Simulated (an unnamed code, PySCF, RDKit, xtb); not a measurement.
# Isomers of C5H9BN2, a sample narrowed down

Which of a sample of isomers of C5H9BN2 is the most stable in the gas at 298.15 K, and what are its properties? The sample is small against all isomers, and the most stable one of this formula need not be in it.

The funnel: GFN2-xTB relaxations, single points with a density functional, relaxations at r2SCAN-D4/def2-SVP, harmonic vibrations (at GFN2-xTB), and a last energy at a higher level. All values are calculated.

1 further run of the same task is left out (set aside as unsound or not needed).

**1. Possible bonding patterns**

Isomers were taken from a list of plausible structures; this is a sample, not all of them. That gives 14 candidates.

```csv
label,SMILES,spin
c227,N[BH2-][n+]1ccccc1,singlet
c239,C#CCB1NCCN1,singlet
c244,[BH3-][N+]#C[C@H](C)CC#N,singlet
c298,C#CC1(NBN)CC1,singlet
c351,C=C[C@H](C)B(N)C#N,singlet
c372,CC#CB1NCCN1,singlet
c380,C#CCC(=C)B(N)N,singlet
c399,C#C[C@@H]1C[C@@H]1B(N)N,singlet
c470,C=CCN[B@@H-]1CC#[N+]1,singlet
c633,C#C[C@@H]1C[C@H]1NBN,singlet
c678,C=C=CCNBN=C,singlet
c769,CC#[N+][BH2-][C@H](C)C#N,singlet
c835,C#CCN1BNCC1,singlet
c962,C=C1C=CB(N)NC1,singlet
```

Candidates are built by distance geometry, with a force field where one applies, in up to four conformers (letters a to d).

**2. Cheap relaxation of all starts**

All 44 starts are relaxed the same way. One of them, c769c (taken from a list of plausible isomers, embedded by distance geometry and UFF), in full:

Contents of start.xyz:

```xyz
17
c769c
C     -2.728327     1.189033     0.170980
C     -1.706023     0.239451     0.008180
C      1.714150    -0.888351    -0.350684
C      1.999979    -0.249989     0.976383
C      1.851850     0.129990    -1.398856
B      0.225477    -1.600671    -0.381113
N     -0.824567    -0.619443    -0.158511
N      1.947087     0.859356    -2.286958
H     -2.341019     2.077861     0.808073
H     -3.062800     1.619829    -0.809738
H     -3.557292     0.801796     0.678872
H      0.063158    -2.125818    -1.419129
H      0.188826    -2.421812     0.471405
H      2.447972    -1.705999    -0.514388
H      1.275465     0.559889     1.193699
H      1.943146    -1.030059     1.781528
H      3.060349     0.184370     0.983654
```

Run with:

```
$ xtb start.xyz --gfn 2 --opt
```

The program printed, shortened:

```text
* xtb version 6.7.1
[...]
          :  # basis functions                  41          :
[...]
          :  # electrons                        42          :
[...]
          :  Hamiltonian                  GFN2-xTB          :
[...]
          :  net charge                          0          :
          :  unpaired electrons                  0          :
[...]
   *** convergence criteria satisfied after 13 iterations ***
[...]
   *** GEOMETRY OPTIMIZATION CONVERGED AFTER 62 ITERATIONS ***
[...]
   *** convergence criteria satisfied after 3 iterations ***
[...]
         ::                     SUMMARY                     ::
         :::::::::::::::::::::::::::::::::::::::::::::::::::::
         :: total energy             -22.316260050391 Eh    ::
         :: gradient norm              0.000645672612 Eh/a0 ::
         :: HOMO-LUMO gap              3.546023587913 eV    ::
         ::.................................................::
         :: SCC energy               -22.736400194559 Eh    ::
         :: -> isotropic ES            0.048882024079 Eh    ::
         :: -> anisotropic ES          0.004469961671 Eh    ::
         :: -> anisotropic XC          0.035851868167 Eh    ::
         :: -> dispersion             -0.011727293797 Eh    ::
         :: repulsion energy           0.420140144168 Eh    ::
         :: add. restraining           0.000000000000 Eh    ::
         :: total charge               0.000000000000 e     ::
         :::::::::::::::::::::::::::::::::::::::::::::::::::::
[...]
        21        2.0000           -0.3764281             -10.2431 (HOMO)
        22                         -0.2461142              -6.6971 (LUMO)
[...]
          | TOTAL ENERGY              -22.316260050391 Eh   |
          | GRADIENT NORM               0.000645672612 Eh/α |
          | HOMO-LUMO GAP               3.546023587913 eV   |
           -------------------------------------------------
[...]
```

**3. Distinct minima at GFN2-xTB**

44 of the 44 relaxations converged; 11 ended on a minimum already found. 33 distinct structures remain, the lowest 22 here:

```csv
label,start,SMILES after,spin,energy (kcal/mol),note
c962b,drawn,C=C1C=CB(N)NC1,singlet,0.0,
c227a,drawn,N[BH2-][n+]1ccccc1,singlet,2.7,
c372a,drawn,CC#CB1NCCN1,singlet,4.9,
c835c,drawn,C#CCN1BNCC1,singlet,7.4,
c835b,drawn,C#CCN1BNCC1,singlet,9.1,
c239b,drawn,C#CCB1NCCN1,singlet,13.9,
c239a,drawn,C#CCB1NCCN1,singlet,14.2,
c470a,drawn,C=CCNBCC#N,singlet,24.8,bonds changed
c633c,drawn,C#C[C@@H]1C[C@H]1NBN,singlet,25.9,
c633a,drawn,C#C[C@@H]1C[C@H]1NBN,singlet,26.0,
c470b,drawn,C=CCNBCC#N,singlet,26.3,bonds changed
c298a,drawn,C#CC1(NBN)CC1,singlet,26.4,
c633b,drawn,C#C[C@@H]1C[C@H]1NBN,singlet,26.6,
c298c,drawn,C#CC1(NBN)CC1,singlet,26.8,
c633d,drawn,C#C[C@@H]1C[C@H]1NBN,singlet,26.8,
c399a,drawn,C#C[C@@H]1C[C@@H]1B(N)N,singlet,31.3,
c399b,drawn,C#C[C@@H]1C[C@@H]1B(N)N,singlet,32.4,
c399c,drawn,C#C[C@@H]1C[C@@H]1B(N)N,singlet,32.4,
c351d,drawn,C=C[C@H](C)B(N)C#N,singlet,34.2,
c351a,drawn,C=C[C@H](C)B(N)C#N,singlet,34.5,
c769c,drawn,CC#[N+][BH2-][C@H](C)C#N,singlet,34.7,
c351c,drawn,C=C[C@H](C)B(N)C#N,singlet,34.9,
```

**4. Single points on the low minima**

A choice of the minima (the low ones first, few conformers of a pattern, up to a cap) and the lowest that fell apart get a single point at r2SCAN-D4/def2-SVP on the tight-binding geometry, and one at HF/STO-3G for comparison. The lowest singlets are also tried as triplets at the same geometry (label ending in t). Within 30 kcal/mol but not screened, among others: c633b, c633d. The first, c962b:

Contents of input.yaml:

```yaml
crystal:
  periodic: [false, false, false]
  atoms:
    - {symbol: C, position_ang: [-1.080850, 2.112301, -0.921253]}
    - {symbol: C, position_ang: [-0.701632, 0.916262, -0.464514]}
    - {symbol: C, position_ang: [-1.577366, 0.135751, 0.387690]}
    - {symbol: C, position_ang: [-1.204269, -1.013814, 0.960709]}
    - {symbol: C, position_ang: [0.645206, 0.354606, -0.858559]}
    - {symbol: B, position_ang: [0.237475, -1.560683, 0.742762]}
    - {symbol: "N", position_ang: [0.709114, -2.722850, 1.379006]}
    - {symbol: "N", position_ang: [1.056615, -0.813701, -0.116086]}
    - {symbol: H, position_ang: [-0.443172, 2.714151, -1.546975]}
    - {symbol: H, position_ang: [-2.044535, 2.526703, -0.680800]}
    - {symbol: H, position_ang: [-2.562906, 0.560893, 0.545972]}
    - {symbol: H, position_ang: [-1.919703, -1.531165, 1.588282]}
    - {symbol: H, position_ang: [1.640181, -3.080875, 1.269673]}
    - {symbol: H, position_ang: [0.151065, -3.258702, 2.017206]}
    - {symbol: H, position_ang: [1.998454, -1.100680, -0.332939]}
    - {symbol: H, position_ang: [0.601816, 0.111200, -1.934959]}
    - {symbol: H, position_ang: [1.400820, 1.145521, -0.744963]}
basis:
  gaussian:
    orbitals: def2-SVP
hamiltonian:
  xc: {name: r2SCAN}
  dispersion: d4
scf:
  lower_state_search: off
```

Run with:

```
$ dft run input.yaml --threads 4 --pin off --max-ram 7830MiB --events-out events.jsonl --progress --plain --runs-dir runs
```

The program printed, shortened:

```text
Warning: RAYON_NUM_THREADS=4 ignored (pool sized by the plan → 4); use --threads N
Functional definition: r2SCAN
  name "r2SCAN"
[...]
1810 factors; their error is unknown
[...]
mean field -8977.53316185 eV, -329.9182585074 hartree, gradient 2.0e-6 eV, S^2 0.000000; 0 other end points of the search recorded, 0 dependent functions left out
reference -8977.53317376 eV, -329.9182589450 hartree; 29, 29 occupied and 128, 128 virtual orbitals, 1810 factors
Total energy: -8977.64860911 eV, -329.9225011161 hartree
Checks for a lower state left out: stability, starts, cluster_reference, orbital_swaps, neighbouring_geometries, increment
```

Wall time 2.2 s (4 threads of Arm Neoverse V1, shared host); peak memory 0.21 GiB.

Relative energies in kcal/mol, each column from its lowest structure that stays in one piece:

```csv
label,SMILES,spin,GFN2-xTB,HF/STO-3G,r2SCAN-D4/def2-SVP
c962b,C=C1C=CB(N)NC1,singlet,0.0,6.5,0.0
c372a,CC#CB1NCCN1,singlet,4.9,0.0,20.8
c227a,N[BH2-][n+]1ccccc1,singlet,2.7,40.9,25.4
c239b,C#CCB1NCCN1,singlet,13.9,14.0,33.1
c239a,C#CCB1NCCN1,singlet,14.2,14.3,34.2
c470a,C=CCNBCC#N,singlet,24.8,33.8,38.7
c470b,C=CCNBCC#N,singlet,26.3,35.5,40.1
c835c,C#CCN1BNCC1,singlet,7.4,24.1,48.9
c835b,C#CCN1BNCC1,singlet,9.1,25.7,50.8
c633a,C#C[C@@H]1C[C@H]1NBN,singlet,26.0,58.8,52.0
c633c,C#C[C@@H]1C[C@H]1NBN,singlet,25.9,59.1,53.0
c298a,C#CC1(NBN)CC1,singlet,26.4,59.6,53.4
c298c,C#CC1(NBN)CC1,singlet,26.8,59.8,55.1
c962bt,C=C1C=CB(N)NC1,triplet,–,–,61.3
c227at,N[BH2-][n+]1ccccc1,triplet,–,–,97.5
c372at,CC#CB1NCCN1,triplet,–,–,128.8
```

Measured from c962b, GFN2-xTB misplaces c835b by 42 kcal/mol against r2SCAN-D4/def2-SVP, so minima dropped on its energies alone could hide the lowest isomer.

**5. Refinement at r2SCAN-D4/def2-SVP**

3 candidates are relaxed at r2SCAN-D4/def2-SVP (chosen among the lowest in one piece). The first, c962b:

input.yaml, as its differences from that of step 4:

```diff
@@ -10,3 +10,3 @@
     - {symbol: "N", position_ang: [0.709114, -2.722850, 1.379006]}
-    - {symbol: "N", position_ang: [1.056615, -0.813701, -0.116086]}
+    - {symbol: N, position_ang: [1.056615, -0.813701, -0.116086]}
     - {symbol: H, position_ang: [-0.443172, 2.714151, -1.546975]}
@@ -21,8 +21,5 @@
 basis:
-  gaussian:
-    orbitals: def2-SVP
-hamiltonian:
-  xc: {name: r2SCAN}
-  dispersion: d4
-scf:
-  lower_state_search: off
+  gaussian: {orbitals: def2-SVP}
+hamiltonian: {xc: {name: r2SCAN}, dispersion: d4}
+relax: {f_tol: 0.006}
+scf: {lower_state_search: "off"}
```

Run with:

```
$ dft run input.yaml --threads 4 --pin off --max-ram 7830MiB --events-out events.jsonl --progress --plain --runs-dir runs
```

The program printed, shortened:

```text
Warning: RAYON_NUM_THREADS=4 ignored (pool sized by the plan → 4); use --threads N
[...]
[... 2 set-up lines as earlier in the session ...]
[...]
1810 factors; their error is unknown
[...]
mean field -8977.53315988 eV, -329.9182584352 hartree, gradient 3.9e-6 eV, S^2 0.000000; 0 other end points of the search recorded, 0 dependent functions left out
[...]
reference -8977.53317179 eV, -329.9182588728 hartree; 29, 29 occupied and 128, 128 virtual orbitals, 1810 factors
[...]
Atom 13 at     0.140094    -3.230299     2.056530 Å, force    -0.000183     0.000466     0.000087 eV/Å
Atom 14 at     2.058806    -1.021055    -0.262424 Å, force    -0.000144     0.000869    -0.000795 eV/Å
Atom 15 at     0.409649    -0.095944    -1.963275 Å, force    -0.000497    -0.000252    -0.000534 eV/Å
Atom 16 at     1.360924     1.094203    -1.064853 Å, force    -0.000298     0.000589     0.000510 eV/Å
Dipole moment:     0.292976    -0.225274     0.011981 e Å
Checks for a lower state left out: stability, starts, cluster_reference, orbital_swaps, neighbouring_geometries, increment
```

Wall time 31 s (4 threads of Arm Neoverse V1, shared host); peak memory 0.22 GiB.

Energy change by step (eV): 0.0000, -0.0562, -0.0608, -0.0649, -0.0681, -0.0701, -0.0697, -0.0732, -0.0737, -0.0739, -0.0740, -0.0741.

After the run. Some bond lengths: C1–C2 1.350 Å, C2–C3 1.461 Å, C3–C4 1.354 Å, C2–C5 1.515 Å, C4–B6 1.564 Å, B6–N7 1.419 Å, C5–N8 1.450 Å, B6–N8 1.423 Å, C1–H9 1.094 Å, C1–H10 1.094 Å, C3–H11 1.099 Å, C4–H12 1.098 Å, N7–H13 1.012 Å, N7–H14 1.011 Å, N8–H15 1.014 Å, C5–H16 1.114 Å. Some angles: C1–C2–C3 121.0°, C1–C2–C5 121.0°, C3–C2–C5 117.9°, C2–C3–C4 122.6°, C3–C4–B6 119.5°, C2–C5–N8 113.8°, C4–B6–N7 121.4°, C4–B6–N8 116.1°, N7–B6–N8 122.5°, C5–N8–B6 123.2°.

**6. The relaxed candidates**

```csv
label,spin,r2SCAN-D4/def2-SVP (kcal/mol),"r2SCAN-D4/def2-SVP, relaxed (kcal/mol)",time
c962b,singlet,0.0,0.0,31 s
c372a,singlet,20.8,20.1,24 s
c227a,singlet,25.4,23.6,26 s
```

c962b: Some bond lengths: C1–C2 1.350 Å, C2–C3 1.461 Å, C3–C4 1.354 Å, C2–C5 1.515 Å, C4–B6 1.564 Å, B6–N7 1.419 Å, C5–N8 1.450 Å, B6–N8 1.423 Å, C1–H9 1.094 Å, C1–H10 1.094 Å, C3–H11 1.099 Å, C4–H12 1.098 Å, N7–H13 1.012 Å, N7–H14 1.011 Å, N8–H15 1.014 Å, C5–H16 1.114 Å. Some angles: C1–C2–C3 121.0°, C1–C2–C5 121.0°, C3–C2–C5 117.9°, C2–C3–C4 122.6°, C3–C4–B6 119.5°, C2–C5–N8 113.8°, C4–B6–N7 121.4°, C4–B6–N8 116.1°, N7–B6–N8 122.5°, C5–N8–B6 123.2°.

c372a: Some bond lengths: C1–C2 1.452 Å, C2–C3 1.224 Å, C4–C5 1.541 Å, C3–B6 1.529 Å, C4–N7 1.457 Å, B6–N7 1.428 Å, C5–N8 1.457 Å, B6–N8 1.428 Å, C1–H9 1.102 Å, C1–H10 1.103 Å, C1–H11 1.103 Å, N7–H12 1.011 Å, C4–H13 1.104 Å, C4–H14 1.110 Å, C5–H15 1.110 Å, C5–H16 1.104 Å. Some angles: C1–C2–C3 179.9°, C2–C3–B6 180.0°, C4–C5–N8 103.2°, C5–C4–N7 103.2°, C3–B6–N7 126.3°, C3–B6–N8 126.3°, N7–B6–N8 107.4°, C4–N7–B6 109.5°, C5–N8–B6 109.5°, C2–C1–H9 111.5°.

c227a: Some bond lengths: C1–C2 1.393 Å, C2–C3 1.397 Å, C3–C4 1.397 Å, C4–C5 1.393 Å, B6–N7 1.469 Å, C1–N8 1.341 Å, C5–N8 1.341 Å, B6–N8 1.737 Å, N7–H9 1.014 Å, N7–H10 1.014 Å, B6–H11 1.229 Å, B6–H12 1.229 Å, C1–H13 1.095 Å, C2–H14 1.093 Å, C3–H15 1.094 Å, C4–H16 1.093 Å. Some angles: C1–C2–C3 118.8°, C2–C1–N8 122.1°, C2–C3–C4 118.8°, C3–C4–C5 118.8°, C4–C5–N8 122.1°, N7–B6–N8 110.3°, C1–N8–C5 119.5°, C1–N8–B6 120.2°, C5–N8–B6 120.2°, C1–C2–H14 119.9°.

**7. Are they minima? Harmonic frequencies**

The lowest few in one piece go on as finalists. In this search the thermal terms come from GFN2-xTB at its own nearest minimum. The first, c962b:

Contents of start.xyz:

```xyz
17
c962b
C     -1.019132     2.191225    -0.809756
C     -0.690633     0.927635    -0.464547
C     -1.602817     0.100046     0.320995
C     -1.227864    -1.079146     0.871946
C      0.604035     0.300048    -0.940632
B      0.256835    -1.552248     0.742449
N      0.730077    -2.699336     1.430926
N      1.102519    -0.746036    -0.069003
H     -0.333880     2.831057    -1.374528
H     -1.991903     2.611987    -0.537392
H     -2.609672     0.512484     0.474989
H     -1.970664    -1.630720     1.462641
H      1.689938    -3.018984     1.416185
H      0.140094    -3.230299     2.056530
H      2.058806    -1.021055    -0.262424
H      0.409649    -0.095944    -1.963275
H      1.360924     1.094203    -1.064853
```

Run with:

```
$ xtb start.xyz --gfn 2 --ohess tight
```

The program printed, shortened:

```text
[...]
         ::                     SUMMARY                     ::
         :::::::::::::::::::::::::::::::::::::::::::::::::::::
         :: total energy             -22.371514853159 Eh    ::
         :: gradient norm              0.000095064526 Eh/a0 ::
         :: HOMO-LUMO gap              2.964348942227 eV    ::
         ::.................................................::
         :: SCC energy               -22.731507319709 Eh    ::
         :: -> isotropic ES            0.042639532910 Eh    ::
         :: -> anisotropic ES          0.009742046493 Eh    ::
         :: -> anisotropic XC          0.013646278841 Eh    ::
         :: -> dispersion             -0.011966067277 Eh    ::
         :: repulsion energy           0.359992466551 Eh    ::
         :: add. restraining           0.000000000000 Eh    ::
         :: total charge               0.000000000000 e     ::
         :::::::::::::::::::::::::::::::::::::::::::::::::::::
[...]
          | TOTAL ENERGY              -22.371514853159 Eh   |
          | TOTAL ENTHALPY            -22.224529004632 Eh   |
          | TOTAL FREE ENERGY         -22.265980883692 Eh   |
          | GRADIENT NORM               0.000095050969 Eh/α |
[...]
```

**8. Thermal terms of the finalists**

As xtb prints them, at 298.15 K, with its own treatment of low modes:

```csv
label,SMILES,spin,lowest mode (cm⁻¹),zero-point (kcal/mol),G − E (kcal/mol)
c962b,C=C1C=CB(N)NC1,singlet,43,86.4,66.2
c372a,CC#CB1NCCN1,singlet,14,86.3,64.4
c227a,N[BH2-][n+]1ccccc1,singlet,64,84.6,64.4
```

**9. Last filter: a higher level**

Single points at CCSD(T)/def2-SVP + MP2/def2-TZVPP - MP2/def2-SVP on the refined geometries decide the order.

c962b, CCSD(T)/def2-SVP:

Contents of input.yaml:

```yaml
crystal:
  periodic: [false, false, false]
  atoms:
    - {symbol: C, position_ang: [-1.019132, 2.191225, -0.809756]}
    - {symbol: C, position_ang: [-0.690633, 0.927635, -0.464547]}
    - {symbol: C, position_ang: [-1.602817, 0.100046, 0.320995]}
    - {symbol: C, position_ang: [-1.227864, -1.079146, 0.871946]}
    - {symbol: C, position_ang: [0.604035, 0.300048, -0.940632]}
    - {symbol: B, position_ang: [0.256835, -1.552248, 0.742449]}
    - {symbol: N, position_ang: [0.730077, -2.699336, 1.430926]}
    - {symbol: "N", position_ang: [1.102519, -0.746036, -0.069003]}
    - {symbol: H, position_ang: [-0.333880, 2.831057, -1.374528]}
    - {symbol: H, position_ang: [-1.991903, 2.611987, -0.537392]}
    - {symbol: H, position_ang: [-2.609672, 0.512484, 0.474989]}
    - {symbol: H, position_ang: [-1.970664, -1.630720, 1.462641]}
    - {symbol: H, position_ang: [1.689938, -3.018984, 1.416185]}
    - {symbol: H, position_ang: [0.140094, -3.230299, 2.056530]}
    - {symbol: H, position_ang: [2.058806, -1.021055, -0.262424]}
    - {symbol: H, position_ang: [0.409649, -0.095944, -1.963275]}
    - {symbol: H, position_ang: [1.360924, 1.094203, -1.064853]}
basis:
  gaussian:
    orbitals: def2-SVP
correlation:
  method: ccsd_t
  frozen_orbitals: {C: 1, B: 1, H: 0, "N": 1}
```

Run with:

```
$ dft run input.yaml --threads 4 --pin off --max-ram 7830MiB --events-out events.jsonl --progress --plain --runs-dir runs
```

The program printed, shortened:

```text
Warning: RAYON_NUM_THREADS=4 ignored (pool sized by the plan → 4); use --threads N
Functional definition: HF
  name "HF"
[...]
1626 factors; integrals over basis functions are off by at most 1.3e-3 eV
[...]
mean field -8924.88647260 eV, -327.9835283626 hartree, gradient 4.3e-6 eV, S^2 0.000000; 0 other end points of the search recorded, 0 dependent functions left out; unrestricted orbitals would lower it
8 core orbitals not correlated: weight in the atoms' cores, before any rotation towards them, 1.000 or more for the frozen orbitals, at most 0.000 for the correlated occupied ones
reference -8924.88647260 eV, -327.9835283626 hartree; 21, 21 occupied and 128, 128 virtual orbitals, 1626 factors
second order -29.22937934 eV of doubles, -0.00000000 eV of singles
cycle   1  -30.10027821 eV  change   -8.7e-1 eV  update   1.2e-1
[...]
cycle  10  -31.07090476 eV  change    1.8e-5 eV  update   3.1e-5
perturbative correction -1.15236997 eV, -0.0423488151 hartree
Total energy: -8957.10974732 eV, -329.1677118670 hartree
```

It took 49 s on 4 threads of Arm Neoverse V1, shared host; peak memory 1.7 GiB.

**10. c962b at MP2/def2-TZVPP**

Contents of input.yaml:

```yaml
crystal:
  periodic: [false, false, false]
  atoms:
    - symbol: C
      position_ang: [-1.019132, 2.191225, -0.809756]
    - symbol: C
      position_ang: [-0.690633, 0.927635, -0.464547]
    - symbol: C
      position_ang: [-1.602817, 0.100046, 0.320995]
    - symbol: C
      position_ang: [-1.227864, -1.079146, 0.871946]
    - symbol: C
      position_ang: [0.604035, 0.300048, -0.940632]
    - symbol: B
      position_ang: [0.256835, -1.552248, 0.742449]
    - symbol: "N"
      position_ang: [0.730077, -2.699336, 1.430926]
    - symbol: N
      position_ang: [1.102519, -0.746036, -0.069003]
    - symbol: H
      position_ang: [-0.333880, 2.831057, -1.374528]
    - symbol: H
      position_ang: [-1.991903, 2.611987, -0.537392]
    - symbol: H
      position_ang: [-2.609672, 0.512484, 0.474989]
    - symbol: H
      position_ang: [-1.970664, -1.630720, 1.462641]
    - symbol: H
      position_ang: [1.689938, -3.018984, 1.416185]
    - symbol: H
      position_ang: [0.140094, -3.230299, 2.056530]
    - symbol: H
      position_ang: [2.058806, -1.021055, -0.262424]
    - symbol: H
      position_ang: [0.409649, -0.095944, -1.963275]
    - symbol: H
      position_ang: [1.360924, 1.094203, -1.064853]
basis:
  gaussian:
    orbitals: def2-TZVPP
correlation:
  method: mp2
  frozen_orbitals: {C: 1, B: 1, H: 0, "N": 1}
```

Run with:

```
$ dft run input.yaml --threads 4 --pin off --max-ram 7830MiB --events-out events.jsonl --progress --plain --runs-dir runs
```

The program printed, shortened:

```text
Warning: RAYON_NUM_THREADS=4 ignored (pool sized by the plan → 4); use --threads N
[... 2 set-up lines as earlier in the session ...]
[...]
2237 factors; integrals over basis functions are off by at most 1.1e-3 eV
[...]
mean field -8934.79327133 eV, -328.3475965008 hartree, gradient 5.7e-6 eV, S^2 0.000000; 0 other end points of the search recorded, 0 dependent functions left out; unrestricted orbitals would lower it
[...]
8 core orbitals not correlated: weight in the atoms' cores, before any rotation towards them, 1.000 or more for the frozen orbitals, at most 0.000 for the correlated occupied ones
reference -8934.79327133 eV, -328.3475965008 hartree; 21, 21 occupied and 345, 345 virtual orbitals, 2237 factors
second order -35.77622295 eV of doubles, -0.00000000 eV of singles
Total energy: -8970.56949428 eV, -329.6623484443 hartree
```

It took 13 s on 4 threads of Arm Neoverse V1, shared host; peak memory 1.5 GiB.

(Continued in part 2 of 2.)
